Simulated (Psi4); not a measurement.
# UM06-L/cc-pVDZ run of BSiH3ClO (SMILES [SiH3]O[B]Cl)

What is the energy change on altering one bond length of BSiH3ClO at UM06-L/cc-pVDZ? The job is set up through a Python script.

The calculation is run with Psi4 1.11.

1 further run of the same task is left out (set aside as unsound or not needed).

### 1 Starting point

BSiH3ClO: 7 atoms, total charge 0, spin state doublet. SMILES: `[SiH3]O[B]Cl`. The coordinates come from a PBE0-D4/def2-TZVP relaxation. This is one conformer, not always the lowest.

Bond lengths: Si1–O2 1.667 Å, O2–B3 1.324 Å, B3–Cl4 1.747 Å, Si1–H5 1.480 Å, Si1–H6 1.482 Å, Si1–H7 1.480 Å. Angles: Si1–O2–B3 133.9°, O2–B3–Cl4 123.5°, O2–Si1–H5 107.1°, O2–Si1–H6 109.9°, O2–Si1–H7 107.2°, H5–Si1–H6 110.9°, H5–Si1–H7 110.6°, H6–Si1–H7 110.9°.

### 2 Energy and gradient at UM06-L/cc-pVDZ

calc.py reads:

```python
import psi4

psi4.set_memory('2200 MB')
psi4.set_num_threads(1)
psi4.core.set_output_file('bclh3osi.out', False)

m = psi4.geometry("""
0 2
Si
O 1 1.667081
B 2 1.324393 1 133.86115
Cl 3 1.747065 2 123.47715 1 -179.8049
H 1 1.479746 2 107.12332 3 -121.62942
H 1 1.481626 5 110.93089 2 -119.91879
H 1 1.479782 5 110.62371 6 -123.52434
symmetry c1
no_reorient
no_com
""")

options = {'basis': 'cc-pVDZ', 'reference': 'uks', 'puream': True, 'e_convergence': 1e-09, 'd_convergence': 1e-08, 'scf_type': 'pk', 'dft_radial_points': 99, 'dft_spherical_points': 590, 'maxiter': 100}
psi4.set_options(options)

E, wfn = psi4.gradient("M06-L", return_wfn=True)
psi4.oeprop(wfn, "MAYER_INDICES", "DIPOLE", "MULLIKEN_CHARGES", title="M06-L")
print('gradient / Eh bohr^-1')
print(E.np.round(6))
print(f'energy = {wfn.energy():.10f} Eh')
```

Launch:

```sh
$ python calc.py
```

bclh3osi.out:

```text
[...]
  Running in c1 symmetry.
[...]
  Nuclear repulsion =  174.532044236239756
[...]
  Multiplicity = 2
[...]
  Nalpha       = 24
  Nbeta        = 23
[...]
    Number of basis functions: 79
[...]
   @UKS iter   1:  -851.41692274803563   -2.31334e-01   8.49660e-03 DIIS/ADIIS
[...]
   @UKS iter  14:  -851.60308499807604   -1.02318e-12   4.57449e-09 DIIS
[...]
   @S^2 Observed:                7.552715598E-01
[...]
  @UKS Final Energy:  -851.60308499807604
   => Energetics <=
    Nuclear Repulsion Energy =            174.5320442362397557
    One-Electron Energy =               -1522.0515116018223125
    Two-Electron Energy =                 558.9474766108048698
    DFT Exchange-Correlation Energy =     -63.0310942432982699
    Empirical Dispersion Energy =           0.0000000000000000
    VV10 Nonlocal Energy =                  0.0000000000000000
    Total Energy =                       -851.6030849980760422
[...]
  -Total Gradient:
     Atom            X                  Y                   Z
    ------   -----------------  -----------------  -----------------
       1       -0.000068644569     0.000089504313     0.023126467229
       2        0.000073036678    -0.008742406931    -0.019294324001
       3       -0.000054986807     0.011404392898     0.003400133555
       4        0.000026641166    -0.002987304757    -0.008580188675
       5       -0.001249272995    -0.000851737096     0.000101329918
       6       -0.000031051813     0.002056677088     0.000615143806
       7        0.001295026290    -0.000819576117     0.000080252905
[...]
 Multipole Moments:
 ------------------------------------------------------------------------------------
     Multipole            Electronic (a.u.)      Nuclear  (a.u.)        Total (a.u.)
 ------------------------------------------------------------------------------------
 L = 1.  Multiply by 2.5417464519 to convert [e a0] to [Debye]
 Dipole X            :         -0.0065380            0.0066740            0.0001361
 Dipole Y            :         -1.7141718            1.8827956            0.1686238
 Dipole Z            :          8.9290725           -9.8182696           -0.8891970
 Magnitude           :                                                    0.9050444
[...]
  Mulliken Charges: (a.u.)
   Center  Symbol    Alpha    Beta     Spin     Total
       1    SI     6.71421  6.72181 -0.00760  0.56398
       2     O     4.14898  4.11863  0.03035 -0.26761
       3     B     2.92893  2.02566  0.90327  0.04541
       4    CL     8.59823  8.53062  0.06760 -0.12885
       5     H     0.53547  0.53491  0.00057 -0.07038
       6     H     0.53872  0.53353  0.00519 -0.07226
       7     H     0.53546  0.53484  0.00062 -0.07029
   Total alpha = 24.00000, Total beta = 23.00000, Total charge =  0.00000
  Mayer Bond Indices:
[...]
```

Standard output:

```text
gradient / Eh bohr^-1
[[-6.9000e-05  9.0000e-05  2.3126e-02]
 [ 7.3000e-05 -8.7420e-03 -1.9294e-02]
 [-5.5000e-05  1.1404e-02  3.4000e-03]
 [ 2.7000e-05 -2.9870e-03 -8.5800e-03]
 [-1.2490e-03 -8.5200e-04  1.0100e-04]
 [-3.1000e-05  2.0570e-03  6.1500e-04]
 [ 1.2950e-03 -8.2000e-04  8.0000e-05]]
energy = -851.6030849981 Eh
```

Wall time 85 s (1 thread of AMD EPYC 7R43 (Zen 3), shared host); peak memory 1.3 GiB.

### 3 The distorted shape, same level

calc.py reads:

```python
import psi4

psi4.set_memory(2200000000)
psi4.set_num_threads(1)
psi4.core.set_output_file('psi4.out', False)

molecule = psi4.geometry("""
0 2
Si    -0.677643     1.253824     0.561556
O     -0.059743    -0.169976    -0.046844
B      1.151557    -0.563676    -0.409844
Cl     1.605000    -2.636800    -1.219100
H     -1.305943     0.935224     1.862856
H      0.410957     2.245024     0.727956
H     -1.690943     1.738824    -0.401644
symmetry c1
no_reorient
no_com
""")

psi4.set_options({
    'basis': 'cc-pVDZ',
    'reference': 'uks',
    'puream': True,
    'e_convergence': 1e-09,
    'd_convergence': 1e-08,
    'scf_type': 'pk',
    'dft_radial_points': 99,
    'dft_spherical_points': 590,
    'maxiter': 100,
})

result, w = psi4.gradient('m06-l', molecule=molecule, return_wfn=True)
psi4.oeprop(w, 'DIPOLE', 'QUADRUPOLE', 'MAYER_INDICES')
print('gradient / Eh bohr^-1')
print(result.np.round(6))
print(f'energy = {w.energy():.10f} Eh')
```

Launch:

```sh
$ python calc.py
```

psi4.out:

```text
[...]
  Running in c1 symmetry.
[...]
  Nuclear repulsion =  161.107110715027261
[...]
  Multiplicity = 2
[...]
  Nalpha       = 24
  Nbeta        = 23
[...]
    Number of basis functions: 79
[...]
   @UKS iter   1:  -851.39464104933495   -4.91664e-01   8.20097e-03 DIIS/ADIIS
[...]
   @UKS iter  15:  -851.56086761524023   -1.59162e-12   4.64363e-09 DIIS
[...]
   @S^2 Observed:                7.588236247E-01
[...]
  @UKS Final Energy:  -851.56086761524023
   => Energetics <=
    Nuclear Repulsion Energy =            161.1071107150272610
    One-Electron Energy =               -1495.2286200168800860
    Two-Electron Energy =                 545.4730218775509911
    DFT Exchange-Correlation Energy =     -62.9123801909384852
    Empirical Dispersion Energy =           0.0000000000000000
    VV10 Nonlocal Energy =                  0.0000000000000000
    Total Energy =                       -851.5608676152402268
[...]
  -Total Gradient:
     Atom            X                  Y                   Z
    ------   -----------------  -----------------  -----------------
       1        0.016553858551    -0.030732550717    -0.013797166849
       2       -0.035556776550     0.037429187106     0.019687393163
       3        0.007721153295     0.040379676496     0.012658323239
       4        0.013401577964    -0.049488070022    -0.019798139531
       5       -0.000429717290     0.001479759367    -0.000330966240
       6       -0.001810861875     0.000350228459     0.000436590389
       7       -0.000155782428     0.000928015738     0.001310587586
[...]
 Multipole Moments:
 ------------------------------------------------------------------------------------
     Multipole            Electronic (a.u.)      Nuclear  (a.u.)        Total (a.u.)
 ------------------------------------------------------------------------------------
 L = 1.  Multiply by 2.5417464519 to convert [e a0] to [Debye]
 Dipole X            :        -39.6044908           38.7240977           -0.8803931
 Dipole Y            :         51.9322545          -50.1366640            1.7955905
 Dipole Z            :         25.5405852          -24.7511037            0.7894816
 Magnitude           :                                                    2.1500043
 L = 2.  Multiply by 1.3450342976 to convert [e a0^2] to [Debye ang]
 Quadrupole XX       :       -251.1627979          220.0270810          -31.1357168
 Quadrupole XY       :        325.3781901         -322.2650253            3.1131647
[...]
```

The script printed:

```text
gradient / Eh bohr^-1
[[ 0.016554 -0.030733 -0.013797]
 [-0.035557  0.037429  0.019687]
 [ 0.007721  0.04038   0.012658]
 [ 0.013402 -0.049488 -0.019798]
 [-0.00043   0.00148  -0.000331]
 [-0.001811  0.00035   0.000437]
 [-0.000156  0.000928  0.001311]]
energy = -851.5608676152 Eh
```

Run time: 83 s. Hardware: 1 thread of AMD EPYC 7R43 (Zen 3), shared host; peak memory 1.3 GiB.

### 4 Outcome

Level: UM06-L/cc-pVDZ.

| quantity | value |
| --- | --- |
| first shape: total energy | -851.60308 Eh |
| first shape: dipole moment | 2.30 D |
| first shape: HOMO energy (highest over α and β) | -4.75 eV |
| first shape: LUMO energy (lowest over α and β) | -2.20 eV |
| first shape: ⟨S²⟩ | 0.755 |
| first shape: largest force on an atom | 1.189 eV/Å |
| distorted shape: total energy | -851.56087 Eh |
| distorted shape: dipole moment | 5.46 D |
| distorted shape: HOMO energy (highest over α and β) | -6.09 eV |
| distorted shape: LUMO energy (lowest over α and β) | -3.78 eV |
| distorted shape: ⟨S²⟩ | 0.759 |
| distorted shape: largest force on an atom | 2.841 eV/Å |
| energy change with the B3–Cl4 bond stretched from 1.747 to 2.271 Å | 1.149 eV |

In words: With the B3–Cl4 bond stretched from 1.747 to 2.271 Å the energy rises by 1.15 eV (111 kJ/mol). The first shape isn't relaxed at this level, so the change isn't measured from a minimum. The largest force (first shape) is 1.19 eV/Å: the shape isn't a stationary point for this species at this level. Mulliken charges (first shape) run from -0.27 on O2 to +0.56 on Si1; they depend strongly on the basis.
